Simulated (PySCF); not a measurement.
# Nd(CN)3: forces at shaken geometries

Aim: move all atoms of relaxed Nd(CN)3 at random and read energies and forces. The structure is generated, not taken from experiment.

The runs use PySCF 2.14.0; r2SCAN, Nd lcecp-1-SVP with ECP49, C def2-SVP, N def2-SVP; scalar-relativistic core potentials, no spin–orbit coupling.

3 further runs of the same task are left out: 1 for a known fault of the program, 2 that didn't finish.

**1. Where the work starts**

7 atoms, charge 0, spin multiplicity 1.

Bond lengths: Nd1–C2 2.417 Å, Nd1–C4 2.417 Å, Nd1–C6 2.417 Å, C2–N3 1.172 Å, C4–N5 1.172 Å, C6–N7 1.172 Å. Angles: C2–Nd1–C4 120.0°, C2–Nd1–C6 120.0°, C4–Nd1–C6 120.0°, Nd1–C2–N3 180.0°, Nd1–C4–N5 180.0°, Nd1–C6–N7 180.0°.

Coordinates:

```xyz
7

Nd    0.0000    0.0000    0.0000
C     2.4171    0.0000    0.0000
N     3.5893    0.0001    0.0000
C    -1.2086    2.0933    0.0000
N    -1.7947    3.1084    0.0000
C    -1.2085   -2.0933    0.0000
N    -1.7946   -3.1084    0.0000
```

Formal oxidation states: Nd +3. Each metal's 3 4f electrons lie in its core potential, so multiplicities, spins and levels count the valence alone. An earlier session relaxed this geometry at r2SCAN, Nd lcecp-1-SVP with ECP49, C def2-SVP, N def2-SVP (singlet, point group D3h).

Its energy there is -312.114509 Eh.

**2. Atoms moved at random, σ = 0.1 Å**

run.py (the lines that set the calculation) reads:

```python
mol = gto.M(atom='''
Nd    -0.04090    -0.00664    -0.02925
C      2.50892     0.01543    -0.05170
N      3.60161     0.12183     0.09187
C     -1.13750     2.15326    -0.02580
N     -1.90668     3.01427    -0.10774
C     -1.11366    -2.00594    -0.02587
N     -1.91179    -3.29221     0.14850''',
    basis={'Nd': 'lcecp-1-SVP', 'C': 'def2-SVP', 'N': 'def2-SVP'},
    ecp={'Nd': 'lcecp-1-SVP'},
    charge=0, spin=0)
mf = dft.RKS(mol, xc='R2SCAN')
mf.grids.atom_grid = (50, 194)  # f atoms: unpruned, at least (60, 302)
mf = mf.density_fit()  # fitting sets: Nd AutoAux, C def2-universal-JKFIT, N def2-universal-JKFIT
mf.conv_tol = 1e-08; mf.max_cycle = 55
mf.kernel(dm0)  # dm0: the density of the relaxed state
```

Run with:

```console
OMP_NUM_THREADS=2 python run.py
```

Log:

```text
init E= -311.627804627562
  HOMO = -0.369723092330916  LUMO = -0.368583934842135  gap/eV = 0.03100
cycle= 1 E= -310.869976642665  delta_E= 0.758  |g|= 1.74  |ddm|= 2.08
  HOMO = -0.130492107750442  LUMO = -0.122071999089083  gap/eV = 0.22912
cycle= 2 E= -291.589369830646  delta_E= 19.3  |g|=  4.9  |ddm|= 5.86
  HOMO = -0.235521758830938  LUMO = -0.102720024084489  gap/eV = 3.61372
cycle= 3 E= -311.461158390583  delta_E= -19.9  |g|= 1.42  |ddm|= 5.36
  HOMO = -0.234647460374575  LUMO = -0.154484817684209  gap/eV = 2.18134
cycle= 4 E= -311.3325523071  delta_E= 0.129  |g|= 1.57  |ddm|= 1.99
  HOMO = -0.253756718330323  LUMO = -0.183721620808478  gap/eV = 1.90575
cycle= 5 E= -311.070629744947  delta_E= 0.262  |g|= 1.55  |ddm|= 1.85
  HOMO = -0.270422966591978  LUMO = -0.165944154582343  gap/eV = 2.84301
cycle= 6 E= -311.893545556026  delta_E= -0.823  |g|= 0.497  |ddm|= 0.992
  HOMO = -0.282149327224315  LUMO = -0.176311504681868  gap/eV = 2.87999
cycle= 7 E= -311.873894047438  delta_E= 0.0197  |g|= 0.575  |ddm|= 0.202
  HOMO = -0.281752699615592  LUMO = -0.174614980957836  gap/eV = 2.91537
cycle= 8 E= -311.889926635166  delta_E= -0.016  |g|= 0.521  |ddm|= 0.11
  HOMO = -0.282047181322605  LUMO = -0.173052398179795  gap/eV = 2.96590
cycle= 9 E= -311.902741757558  delta_E= -0.0128  |g|= 0.478  |ddm|= 0.0625
  HOMO = -0.282976023628933  LUMO = -0.175303290766644  gap/eV = 2.92992
cycle= 10 E= -311.934123827912  delta_E= -0.0314  |g|= 0.332  |ddm|= 0.124
  HOMO = -0.292438554195808  LUMO = -0.177899344842766  gap/eV = 3.11677
cycle= 11 E= -311.962658397795  delta_E= -0.0285  |g|= 0.0946  |ddm|= 0.193
  HOMO = -0.292579897352504  LUMO = -0.182946042285776  gap/eV = 2.98329
cycle= 12 E= -311.964871042646  delta_E= -0.00221  |g|= 0.0281  |ddm|= 0.0888
  HOMO = -0.293818904323881  LUMO = -0.182883195876828  gap/eV = 3.01871
cycle= 13 E= -311.965063659299  delta_E= -0.000193  |g|= 0.00567  |ddm|= 0.0235
  HOMO = -0.293599187369936  LUMO = -0.182561262170564  gap/eV = 3.02150
cycle= 14 E= -311.965074753325  delta_E= -1.11e-05  |g|= 0.00135  |ddm|= 0.0073
  HOMO = -0.293776838663496  LUMO = -0.182508270488343  gap/eV = 3.02777
cycle= 15 E= -311.965075266157  delta_E= -5.13e-07  |g|= 0.000522  |ddm|= 0.00177
  HOMO = -0.293757947554008  LUMO = -0.182493579594205  gap/eV = 3.02766
cycle= 16 E= -311.965075334992  delta_E= -6.88e-08  |g|= 6.19e-05  |ddm|= 0.000456
  HOMO = -0.293759223144018  LUMO = -0.182495486632803  gap/eV = 3.02764
cycle= 17 E= -311.965075335775  delta_E= -7.83e-10  |g|= 2.7e-05  |ddm|= 4.93e-05
  HOMO = -0.293758241186659  LUMO = -0.182498280322884  gap/eV = 3.02754
Extra cycle  E= -311.965075326051  delta_E= 9.72e-09  |g|= 0.0002  |ddm|= 0.000136
converged SCF energy = -311.965075326051
```

Wall time 10 s (2 threads of Arm Neoverse V2, shared host).

Read off: E = -311.965075 Eh (+4.066 eV from the relaxed state), HOMO -7.99 eV, LUMO -4.97 eV, Mulliken charge on Nd1 +1.35 e, largest force component 12.969 eV/Å. 

```tsv
atom	Fx	Fy	Fz (eV/Å)
Nd1	2.165	1.558	-0.014
C2	-10.195	-0.911	-1.124
N3	9.169	0.865	1.151
C4	0.929	-1.534	0.106
N5	-1.136	1.430	-0.117
C6	-8.129	-12.969	1.555
N7	7.198	11.560	-1.558
```

**3. Atoms moved at random, σ = 0.1 Å**

run.py (the lines that set the calculation) reads:

```python
mol = gto.M(atom='''
Nd     0.10991    -0.04559     0.06320
C      2.42671     0.07531    -0.01342
N      3.51705    -0.00579     0.06450
C     -1.23818     1.99874    -0.03623
N     -1.82591     3.09332    -0.11779
C     -1.14683    -2.06720     0.02937
N     -1.84274    -3.04879     0.01038''',
    basis={'Nd': 'lcecp-1-SVP', 'C': 'def2-SVP', 'N': 'def2-SVP'},
    ecp={'Nd': 'lcecp-1-SVP'},
    charge=0, spin=0)
mf = dft.RKS(mol, xc='R2SCAN')
mf.grids.atom_grid = (50, 194)  # f atoms: unpruned, at least (60, 302)
mf = mf.density_fit()  # fitting sets: Nd AutoAux, C def2-universal-JKFIT, N def2-universal-JKFIT
mf.conv_tol = 1e-08; mf.max_cycle = 55
mf.kernel(dm0)  # dm0: the density of the relaxed state
```

Run with:

```console
OMP_NUM_THREADS=2 python run.py
```

Log:

```text
init E= -312.051853617787
  HOMO = -0.30145738388479  LUMO = -0.172968753780681  gap/eV = 3.49635
cycle= 1 E= -312.072807695638  delta_E= -0.021  |g|= 0.18  |ddm|= 0.615
  HOMO = -0.261808561501213  LUMO = -0.15539424924628  gap/eV = 2.89568
cycle= 2 E= -312.027571038045  delta_E= 0.0452  |g|= 0.45  |ddm|= 0.611
  HOMO = -0.296873305527579  LUMO = -0.14537440305213  gap/eV = 4.12250
cycle= 3 E= -312.078223502433  delta_E= -0.0507  |g|= 0.162  |ddm|= 0.396
  HOMO = -0.302392587813804  LUMO = -0.148339476178663  gap/eV = 4.19200
cycle= 4 E= -312.084714229844  delta_E= -0.00649  |g|= 0.0401  |ddm|= 0.141
  HOMO = -0.303970552266309  LUMO = -0.148753201951553  gap/eV = 4.22368
cycle= 5 E= -312.084988400232  delta_E= -0.000274  |g|= 0.0188  |ddm|= 0.0388
  HOMO = -0.304017844567447  LUMO = -0.15006151696817  gap/eV = 4.18937
cycle= 6 E= -312.085071526259  delta_E= -8.31e-05  |g|= 0.00401  |ddm|= 0.0187
  HOMO = -0.304303988296597  LUMO = -0.149643960101362  gap/eV = 4.20851
cycle= 7 E= -312.085076225751  delta_E= -4.7e-06  |g|= 0.00209  |ddm|= 0.00607
  HOMO = -0.304314106138217  LUMO = -0.149612417510568  gap/eV = 4.20965
cycle= 8 E= -312.085077055671  delta_E= -8.3e-07  |g|= 0.000983  |ddm|= 0.00187
  HOMO = -0.304267822452816  LUMO = -0.149610037195271  gap/eV = 4.20845
cycle= 9 E= -312.085077292208  delta_E= -2.37e-07  |g|= 9.46e-05  |ddm|= 0.000787
  HOMO = -0.304272018506713  LUMO = -0.149613606541039  gap/eV = 4.20847
cycle= 10 E= -312.085077294787  delta_E= -2.58e-09  |g|= 1.28e-05  |ddm|= 0.000112
  HOMO = -0.304269852838403  LUMO = -0.149614376507161  gap/eV = 4.20839
Extra cycle  E= -312.085077294627  delta_E= 1.59e-10  |g|= 2.85e-05  |ddm|= 3.9e-05
converged SCF energy = -312.085077294627
```

Wall time 7.4 s (2 threads of Arm Neoverse V2, shared host).

Read off: E = -312.085077 Eh (+0.801 eV from the relaxed state), HOMO -8.28 eV, LUMO -4.07 eV, Mulliken charge on Nd1 +1.36 e, largest force component 11.272 eV/Å. 

```tsv
atom	Fx	Fy	Fz (eV/Å)
Nd1	-1.387	0.718	0.060
C2	-10.062	0.728	-0.843
N3	11.272	-0.782	0.795
C4	-2.859	5.647	-0.439
N5	3.113	-5.874	0.446
C6	-1.940	-3.091	-0.077
N7	1.864	2.654	0.058
```

**4. Atoms moved at random, σ = 0.15 Å**

run.py (the lines that set the calculation) reads:

```python
mol = gto.M(atom='''
Nd     0.00680    -0.02290    -0.03703
C      2.44652     0.09035     0.08430
N      3.59069     0.02424    -0.20741
C     -1.06962     2.06907    -0.10850
N     -1.88672     3.07081     0.19696
C     -1.10500    -2.02379     0.06989
N     -1.98267    -3.20778     0.00180''',
    basis={'Nd': 'lcecp-1-SVP', 'C': 'def2-SVP', 'N': 'def2-SVP'},
    ecp={'Nd': 'lcecp-1-SVP'},
    charge=0, spin=0)
mf = dft.RKS(mol, xc='R2SCAN')
mf.grids.atom_grid = (50, 194)  # f atoms: unpruned, at least (60, 302)
mf = mf.density_fit()  # fitting sets: Nd AutoAux, C def2-universal-JKFIT, N def2-universal-JKFIT
mf.conv_tol = 1e-08; mf.max_cycle = 55
mf.kernel(dm0)  # dm0: the density of the relaxed state
```

Run with:

```console
OMP_NUM_THREADS=2 python run.py
```

Log:

```text
init E= -311.362443530573
  HOMO = -0.463609329951117  LUMO = -0.390296710599857  gap/eV = 1.99494
cycle= 1 E= -311.886476823303  delta_E= -0.524  |g|= 0.516  |ddm|= 1.28
  HOMO = -0.21772488031068  LUMO = -0.168574219294593  gap/eV = 1.33746
cycle= 2 E= -310.806391568245  delta_E= 1.08  |g|= 1.83  |ddm|= 1.89
  HOMO = -0.271291259746431  LUMO = -0.146044403734686  gap/eV = 3.40814
cycle= 3 E= -311.802378614174  delta_E= -0.996  |g|= 0.787  |ddm|= 1.86
  HOMO = -0.285688240433748  LUMO = -0.161384742117452  gap/eV = 3.38247
cycle= 4 E= -311.957512863988  delta_E= -0.155  |g|= 0.157  |ddm|= 0.494
  HOMO = -0.298499387501235  LUMO = -0.173204566092517  gap/eV = 3.40945
cycle= 5 E= -311.93851820647  delta_E= 0.019  |g|= 0.332  |ddm|= 0.329
  HOMO = -0.293463695515804  LUMO = -0.172308253531023  gap/eV = 3.29681
cycle= 6 E= -311.964749557076  delta_E= -0.0262  |g|= 0.0551  |ddm|= 0.222
  HOMO = -0.295489216647595  LUMO = -0.172336634054163  gap/eV = 3.35115
cycle= 7 E= -311.965078480488  delta_E= -0.000329  |g|= 0.0435  |ddm|= 0.0637
  HOMO = -0.295597948498803  LUMO = -0.17138370062235  gap/eV = 3.38004
cycle= 8 E= -311.96554076076  delta_E= -0.000462  |g|= 0.00466  |ddm|= 0.0332
  HOMO = -0.295183034392348  LUMO = -0.171153121146162  gap/eV = 3.37503
cycle= 9 E= -311.965546427455  delta_E= -5.67e-06  |g|= 0.00151  |ddm|= 0.00659
  HOMO = -0.295373118701089  LUMO = -0.171272072864156  gap/eV = 3.37696
cycle= 10 E= -311.965547165107  delta_E= -7.38e-07  |g|= 0.000571  |ddm|= 0.00224
  HOMO = -0.295353938604185  LUMO = -0.171262613690802  gap/eV = 3.37670
cycle= 11 E= -311.965547244284  delta_E= -7.92e-08  |g|= 0.000209  |ddm|= 0.00038
  HOMO = -0.295349115143338  LUMO = -0.171261939129398  gap/eV = 3.37658
cycle= 12 E= -311.96554725395  delta_E= -9.67e-09  |g|= 8.09e-05  |ddm|= 0.000111
  HOMO = -0.295342922553203  LUMO = -0.171258395623815  gap/eV = 3.37651
Extra cycle  E= -311.965547183895  delta_E= 7.01e-08  |g|= 0.000539  |ddm|= 0.000374
converged SCF energy = -311.965547183895
```

It took 8.2 s on 2 threads of Arm Neoverse V2, shared host.

It gives: E = -311.965547 Eh (+4.053 eV from the relaxed state), HOMO -8.04 eV, LUMO -4.66 eV, Mulliken charge on Nd1 +1.30 e, largest force component 12.166 eV/Å. 

```tsv
atom	Fx	Fy	Fz (eV/Å)
Nd1	1.520	0.866	-0.041
C2	0.816	-0.232	-0.352
N3	-1.069	0.106	0.325
C4	-7.230	8.688	2.505
N5	6.750	-8.195	-2.517
C6	-8.910	-12.166	-0.543
N7	8.121	10.932	0.622
```

**5. Results**

| σ (Å) | energy rise (eV) | harmonic estimate −½ F·u (eV) | largest force component (eV/Å) |
| --- | --- | --- | --- |
| 0.1 | 4.066 | 2.917 | 12.97 |
| 0.1 | 0.801 | 0.799 | 11.27 |
| 0.15 | 4.053 | 3.408 | 12.17 |

Every displacement raises the energy. These are double-zeta-type bases without diffuse functions. Spin–orbit coupling is left out.
